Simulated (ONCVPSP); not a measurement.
# Magnesium: generating and testing an ONCV potential

Aim: build the potential from the settings below, then test how well it stands in for the atom: other configurations, scattering, ghost states and the plane-wave cutoff that it needs.

Program: ONCVPSP 4.0.1.1 (patched build). Reference atom: PBEsol, scalar-relativistic, spherical and spin-unpolarised. All values are calculated.

## (1) The design

The settings as typed:

| Quantity | Value |
| --- | --- |
| element | magnesium (Mg, Z = 12) |
| type | optimised norm-conserving Vanderbilt (ONCV) |
| frozen core | [He] |
| valence charge | 10 |
| reference configuration | 2s2 2p6 3s2 |
| partial waves | 2s+3s: rc 1.35 bohr, ncon 3, nbas 6, qcut 9.1 1/bohr, 3 projectors, debl 1 Ha; 2p: rc 1.00 bohr, ncon 4, nbas 7, qcut 10.9 1/bohr, 1 projector; d scattering state at 0.05 Ha: rc 1.20 bohr, ncon 3, nbas 7, qcut 7.9 1/bohr, 2 projectors, debl 4 Ha |
| local potential | polynomial inside 0.70 bohr (lpopt 3, dvloc0 0 Ha) |
| core correction | polynomial model core, fcfact 0.65 |

The outer shells as boxes (Hund's rule for the drawing; the calculation is spin-unpolarised):

```
[He] core
2s [↑↓]
2p [↑↓][↑↓][↑↓]
3s [↑↓]
```

## (2) Generation

File Mg.dat:

```
# ATOM AND REFERENCE CONFIGURATION
# atsym  z   nc   nv     iexc    psfile
  Mg 12.00    1    3  -116133      upf
#
#   n    l    f
    1    0    2.00
    2    0    2.00
    2    1    6.00
    3    0    2.00
#
# PSEUDOPOTENTIAL AND OPTIMIZATION
# lmax
    2
#
#   l,   rc,      ep,       ncon, nbas, qcut
    0    1.35    0.00    3    6    9.10
    1    1.00    0.00    4    7   10.90
    2    1.20    0.05    3    7    7.90
#
# LOCAL POTENTIAL
# lloc, lpopt,  rc(5),   dvloc0
    4    3    0.70    0.00
#
# VANDERBILT-KLEINMAN-BYLANDER PROJECTORs
# l, nproj, debl
    0    3    1.00
    1    1    0.60
    2    2    4.00
#
# MODEL CORE CHARGE
# icmod, fcfact, rcfact
    1    0.65    0.00
#
# LOG DERIVATIVE ANALYSIS
# epsh1, epsh2, depsh
   -4.00    5.00    0.02
#
# OUTPUT GRID
# rlmax, drl
    6.00    0.01
#
# TEST CONFIGURATIONS
# ncnf
    4
# nvcnf
#   n    l    f
    3
    2    0    2.00
    2    1    6.00
    3    0    1.00
#
    3
    2    0    2.00
    2    1    6.00
    3    0    0.00
#
    3
    2    0    2.00
    2    1    6.00
    3    0    1.50
#
    4
    2    0    2.00
    2    1    6.00
    3    0    1.00
    3    1    1.00
#
```

Started as:

```
oncvpsp.x < Mg.dat > Mg.out
```

What the program wrote to Mg.out (without the consistency checks and plot data):

```text
ONCVPSP  (Optimized Norm-Conservinng Vanderbilt PSeudopotential)
scalar-relativistic version 4.0.1.1, modified

#   n    l    f        energy (Ha)
    1    0    2.00    -4.6180734E+01
    2    0    2.00    -2.9250022E+00
    2    1    6.00    -1.7107203E+00
    3    0    2.00    -1.7196491E-01

Reference configufation results
  iterations    26
  all-electron total energy (Ha)   -1.99840359D+02

Begin loop to  construct optimized pseudo wave functions
and semi-local pseudopoentials for all angular momenta

   Wellstate for l =  0  n =  4
     eigenvalue =   0.8280
     asymptotic potential =   1.3280
     half-point radius =  4.0637

Calculating optimized projector #   1

 for l=   0

    Fraction of norm inside rc  0.963267
    Optimizing pswf for qcut=   9.11 a_B^-1,  ecut=  41.48 Ha
    Residual kinetic energy error=  1.64D-08 Ha

    Energy error per electron        Cutoff
         Ha          eV             Ha
         0.01000     0.27211       16.24
         0.00100     0.02721       22.10
         0.00010     0.00272       27.35
         0.00001     0.00027       31.89

Calculating optimized projector #   2

 for l=   0

    Fraction of norm inside rc  0.038376
    Optimizing pswf for qcut=   9.11 a_B^-1,  ecut=  41.48 Ha
    Residual kinetic energy error=  4.33D-08 Ha

    Energy error per electron        Cutoff
         Ha          eV             Ha
         0.01000     0.27211        9.57
         0.00100     0.02721       15.19
         0.00010     0.00272       20.44
         0.00001     0.00027       25.29

Calculating optimized projector #   3

 for l=   0

    Fraction of norm inside rc  0.068669
    Optimizing pswf for qcut=   9.11 a_B^-1,  ecut=  41.48 Ha
    Residual kinetic energy error=  8.41D-08 Ha

    Energy error per electron        Cutoff
         Ha          eV             Ha
         0.01000     0.27211       11.24
         0.00100     0.02721       16.52
         0.00010     0.00272       21.25
         0.00001     0.00027       25.24

Calculating optimized projector #   1

 for l=   1

    Fraction of norm inside rc  0.829244
    Optimizing pswf for qcut=  10.91 a_B^-1,  ecut=  59.51 Ha
    Residual kinetic energy error=  1.26D-03 Ha

    Energy error per electron        Cutoff
         Ha          eV             Ha
         0.01000     0.27211       49.66
         0.00100     0.02721       62.09
         0.00010     0.00272      141.93
         0.00001     0.00027      198.91

   Wellstate for l =  2  n =  3
     eigenvalue =   0.0500
     asymptotic potential =   0.5500
     half-point radius = 26.4693

   Wellstate for l =  2  n =  5
     eigenvalue =   4.0500
     asymptotic potential =   4.5500
     half-point radius =  2.9802

Calculating optimized projector #   1

 for l=   2

    Fraction of norm inside rc  0.000335
    Optimizing pswf for qcut=   7.90 a_B^-1,  ecut=  31.20 Ha
    Residual kinetic energy error=  1.70D-07 Ha

    Energy error per electron        Cutoff
         Ha          eV             Ha
         0.01000     0.27211        0.40
         0.00100     0.02721        1.52
         0.00010     0.00272        6.80
         0.00001     0.00027       15.64

Calculating optimized projector #   2

 for l=   2

    Fraction of norm inside rc  0.120566
    Optimizing pswf for qcut=   7.90 a_B^-1,  ecut=  31.20 Ha
    Residual kinetic energy error=  1.02D-03 Ha

    Energy error per electron        Cutoff
         Ha          eV             Ha
         0.01000     0.27211       22.09
         0.00100     0.02721       31.24
         0.00010     0.00272       59.49
         0.00001     0.00027      148.44

Construct Vanderbilt / Kleinmman-Bylander projectors

B matrix Hermiticity error, ll=   0
   1   2    1.4781E-04
   1   3   -2.5296E-04
   2   3    1.8385E-05

  Orthonormal projector coefficients  6.9098E+00  1.7176E+00  1.9914E-01

B matrix Hermiticity error, ll=   2
   1   2   -5.3157E-06

  Orthonormal projector coefficients -4.1457E+00 -2.6160E+00

Model core correction analysis
  based on d2Exc/dn_idn_j

d2excae - all-electron derivatives

   -6.812233D-02   -6.146897D-02   -1.957133D-03
   -6.152890D-02   -6.453238D-02   -1.908873D-03
   -2.228559D-03   -2.196219D-03   -1.452156D-04

d2excps - pseudofunction derivatives with no core correction

   -7.118742D-02   -6.452689D-02   -2.248826D-03
   -6.458621D-02   -6.497004D-02   -1.963443D-03
   -2.520585D-03   -2.250789D-03   -1.632285D-04

rms 2nd derivative error    1.778293E-03

Polynomial model core charge

d2excps - pseudofunction derivatives with core correction

   -6.423465D-02   -6.303546D-02   -1.883118D-03
   -6.309418D-02   -6.444019D-02   -1.884386D-03
   -2.154416D-03   -2.171720D-03   -1.440197D-04

rms 2nd derivative error    1.492153E-03

Pseudoatom total energy  -62.355730

Diagnostic tests using Vanderbilt-Kleinman-Bylander pseudopotentials
  1 or more projectors used as specified by nproj input data

   l    rcore       rmatch      e in        delta e   norm test  slope test

   0   1.3566920   1.3978841  -2.9250022   0.0000036   1.0001227   1.0001070
   0   1.3566920   1.3978841  -0.1719649   0.0000028   1.0000306   1.0000172
   0   1.3566920   1.3978841   0.8280351   0.0000456   1.0001583   1.0001583

   1   1.0059635   1.0365068  -1.7107203  -0.0000149   0.9999920   1.0000147

   2   1.2037094   1.2402566   0.0500000  -0.0001295   1.0000441   1.0000441
   2   1.2037094   1.2402566   4.0500000   0.0000355   1.0002048   1.0002048

 Testing for bound ghosts
   n   l    E NL Schr. Eq   E Basis Diag.   E Cutoff

   1   0       -2.924999       -2.924995    103.20
   2   0       -0.171962       -0.021195    103.20

   2   1       -1.710735       -1.709512    152.84

 Testing for highly-localized positive-energy ghosts
       l    <radius>/rc     E Basis Diag.   E Cutoff

Test configuration 0

   n   l     f        eae           eps        diff
   1   0  2.0000  -46.18073371
   2   0  2.0000   -2.92500224   -2.92499867    3.57D-06
   2   1  6.0000   -1.71072028   -1.71073515   -1.49D-05
   3   0  2.0000   -0.17196491   -0.17196210    2.81D-06

    Total energies and differences
      AE_ref= -1.99840359D+02  AE_tst= -1.99840359D+02  dif=  0.00D+00
      PS_ref= -6.23557296D+01  PS_tst= -6.23557296D+01  dif= -1.28D-13
      PSP excitation error=  1.28D-13

Test configuration 1

   n   l     f        eae           eps        diff
   1   0  2.0000  -46.51888254
   2   0  2.0000   -3.25805783   -3.25866792   -6.10D-04
   2   1  6.0000   -2.04336711   -2.04363640   -2.69D-04
   3   0  1.0000   -0.41564434   -0.41566463   -2.03D-05

    Total energies and differences
      AE_ref= -1.99840359D+02  AE_tst= -1.99549283D+02  dif=  2.91D-01
      PS_ref= -6.23557296D+01  PS_tst= -6.20646416D+01  dif=  2.91D-01
      PSP excitation error= -1.15D-05

Test configuration 2

   n   l     f        eae           eps        diff
   1   0  2.0000  -46.93298535
   2   0  2.0000   -3.66231457   -3.66419766   -1.88D-03
   2   1  6.0000   -2.44663152   -2.44755055   -9.19D-04

    Total energies and differences
      AE_ref= -1.99840359D+02  AE_tst= -1.99004798D+02  dif=  8.36D-01
      PS_ref= -6.23557296D+01  PS_tst= -6.15200873D+01  dif=  8.36D-01
      PSP excitation error= -8.15D-05

Test configuration 3

   n   l     f        eae           eps        diff
   1   0  2.0000  -46.33920990
   2   0  2.0000   -3.08150963   -3.08174109   -2.31D-04
   2   1  6.0000   -1.86706563   -1.86717523   -1.10D-04
   3   0  1.5000   -0.28971252   -0.28971547   -2.95D-06

    Total energies and differences
      AE_ref= -1.99840359D+02  AE_tst= -1.99725374D+02  dif=  1.15D-01
      PS_ref= -6.23557296D+01  PS_tst= -6.22407421D+01  dif=  1.15D-01
      PSP excitation error= -2.42D-06

Test configuration 4

   n   l     f        eae           eps        diff
   1   0  2.0000  -46.25849609
   2   0  2.0000   -3.00147979   -3.00381111   -2.33D-03
   2   1  6.0000   -1.78663997   -1.78890603   -2.27D-03
   3   0  1.0000   -0.20670705   -0.20734893   -6.42D-04
   3   1  1.0000   -0.07555842   -0.07524310    3.15D-04

    Total energies and differences
      AE_ref= -1.99840359D+02  AE_tst= -1.99712678D+02  dif=  1.28D-01
      PS_ref= -6.23557296D+01  PS_tst= -6.22272475D+01  dif=  1.28D-01
      PSP excitation error= -8.01D-04
```

Wall time 2.8 s (1 thread of Intel Xeon 6975P-C, shared host).

Partial waves on a coarse radial grid (AE all-electron, PS pseudo):

```csv
r (bohr),2p AE,2p PS
0.068,0.1662,0.0597
0.135,0.4534,0.2218
0.202,0.7196,0.4529
0.270,0.9241,0.7119
0.338,1.0573,0.9496
0.405,1.1277,1.1280
0.473,1.1507,1.2325
0.540,1.1381,1.2566
0.608,1.1009,1.2150
0.675,1.0484,1.1318
0.742,0.9864,1.0327
0.810,0.9184,0.9362
0.878,0.8485,0.8523
0.945,0.7801,0.7803
1.013,0.7128,0.7128
1.080,0.6494,0.6495
1.148,0.5889,0.5889
1.215,0.5331,0.5332
1.283,0.4808,0.4808
1.350,0.4333,0.4333
1.418,0.3893,0.3893
1.485,0.3497,0.3497
1.553,0.3132,0.3132
1.620,0.2807,0.2807
1.688,0.2509,0.2509
1.755,0.2245,0.2245
```

Densities times 4π (e/bohr³); a dash where the program caps the true core:

| r (bohr) | pseudo valence | true core | model core |
| --- | --- | --- | --- |
| 0.068 | 30.39 | – | 501.2 |
| 0.202 | 52.82 | 116.2 | 112.8 |
| 0.338 | 64.88 | 5.517 | 5.517 |
| 0.473 | 52.76 | 0.2851 | 0.2851 |
| 0.608 | 31.35 | 0.01563 | 0.01563 |
| 0.742 | 15.77 | 0.0009065 | 0.0009065 |
| 0.878 | 7.799 | 5.156e-05 | 5.156e-05 |
| 1.013 | 4.058 | 3.042e-06 | 3.042e-06 |
| 1.148 | 2.151 | 2e-07 | 2e-07 |
| 1.283 | 1.181 | 0 | 0 |
| 1.418 | 0.6898 | 0 | 0 |
| 1.553 | 0.4395 | 0 | 0 |
| 1.688 | 0.3091 | 0 | 0 |

## (3) Transferability, from the output's test configurations

Excitation and ionisation energies from 2s2 2p6 3s2, with the error of the potential.

```tsv
valence configuration	charge	ΔE all-electron (eV)	error AE − PS (meV)
2s2 2p6 3s1	+1	7.921	-0.3
2s2 2p6 3s0	+2	22.737	-2.2
2s2 2p6 3s1.5	+0.5	3.129	-0.1
2s2 2p6 3s1 3p1	0	3.474	-22
```

## (4) Scattering by logarithmic derivatives

Taken from the files of the generation run. The phase is arctan(r·R′/R) of the radial function R, unwrapped, with energies in Ha. A pole is an energy at which the radial function vanishes at the test radius. The pseudo phase is shifted by a multiple of π to meet the all-electron one at the reference energy. Levels narrower than the energy grid can be missing from the poles. The last column is the largest difference on the grid between −0.5 and +0.5 Ha.

| channel | radius (bohr) | reference (Ha) | poles AE | poles PS | window around the reference with phases within 0.05 rad (Ha) | largest difference near zero (rad) |
| --- | --- | --- | --- | --- | --- | --- |
| s | 1.37 | -0.17 | -2.59 | -2.59 | the whole range | 0.000 |
| p | 1.02 | -1.71 | -0.41 | -0.37 | below 2.0 | 0.013 |
| d | 1.22 | 0.05 | none | none | the whole range | 0.000 |

Phases (rad) along the scan:

```csv
E (Ha),p AE,p PS,s AE,s PS
-3.98,0.685,0.697,0.903,0.903
-3.50,0.430,0.445,0.283,0.283
-3.02,0.014,0.028,-1.175,-1.175
-2.54,-0.523,-0.516,-1.596,-1.596
-2.06,-0.962,-0.961,-1.753,-1.753
-1.58,-1.236,-1.236,-1.857,-1.857
-1.10,-1.409,-1.407,-1.954,-1.954
-0.62,-1.528,-1.523,-2.068,-2.068
-0.14,-1.619,-1.611,-2.225,-2.225
0.34,-1.695,-1.682,-2.465,-2.464
0.82,-1.766,-1.746,-2.846,-2.846
1.30,-1.836,-1.807,-3.353,-3.353
1.78,-1.912,-1.870,-3.800,-3.800
2.26,-1.999,-1.938,-4.089,-4.089
2.74,-2.108,-2.016,-4.267,-4.266
3.22,-2.250,-2.110,-4.381,-4.381
3.70,-2.444,-2.229,-4.461,-4.461
4.18,-2.711,-2.384,-4.520,-4.520
4.66,-3.052,-2.588,-4.566,-4.566
```

## (5) Plane-wave cutoff and ghosts

Read off the output, the cutoffs (Ha) at which the residual kinetic energy of the hardest occupied pseudo-wave falls to 1 and 0.1 mHa per electron: 62 Ha and 142 Ha.

The program's own ghost test: no bound ghost flagged; no localised positive-energy state flagged.

Cutoff (Ha) at which the first wave of each channel reaches a given error (Ha per electron):

```csv
error,s,p,d
1.0e-02,16.2,49.7,0.4
3.2e-03,19.3,54.8,0.8
1.0e-03,22.1,62.1,1.5
3.2e-04,24.8,121.5,3.4
1.0e-04,27.4,141.9,6.8
3.2e-05,29.6,155.5,11.1
1.0e-05,31.9,198.9,15.6
```

## (6) Outcome

```
                                                quantity                         value
  cutoffs for 1 and 0.1 mHa per electron, occupied waves              62 Ha and 142 Ha
                                            bound ghosts                    none found
                                          GHOST(+) flags            none at low energy
                            largest test error (AE − PS)  -22 meV, for 2s2 2p6 3s1 3p1
largest phase difference near zero energy, channels read                     0.013 rad
 rms error of d²Exc/dn², without and with the model core             1.78 and 1.49 mHa
```

**Reading.** The worst unpolarised test, 2s2 2p6 3s1 3p1, is off by 22 meV on 3.5 eV; by total energies transferability rates as good. The potential is hard: the looser tolerance needs 62 Ha. At the looser tolerance the 2p wave is the slowest; 2s needs 22 Ha. No bound ghost shows below the valence levels. Near zero energy the phases of the channels with partial waves agree within 0.013 rad. These are tests on the free atom; a crystal test is still owed.
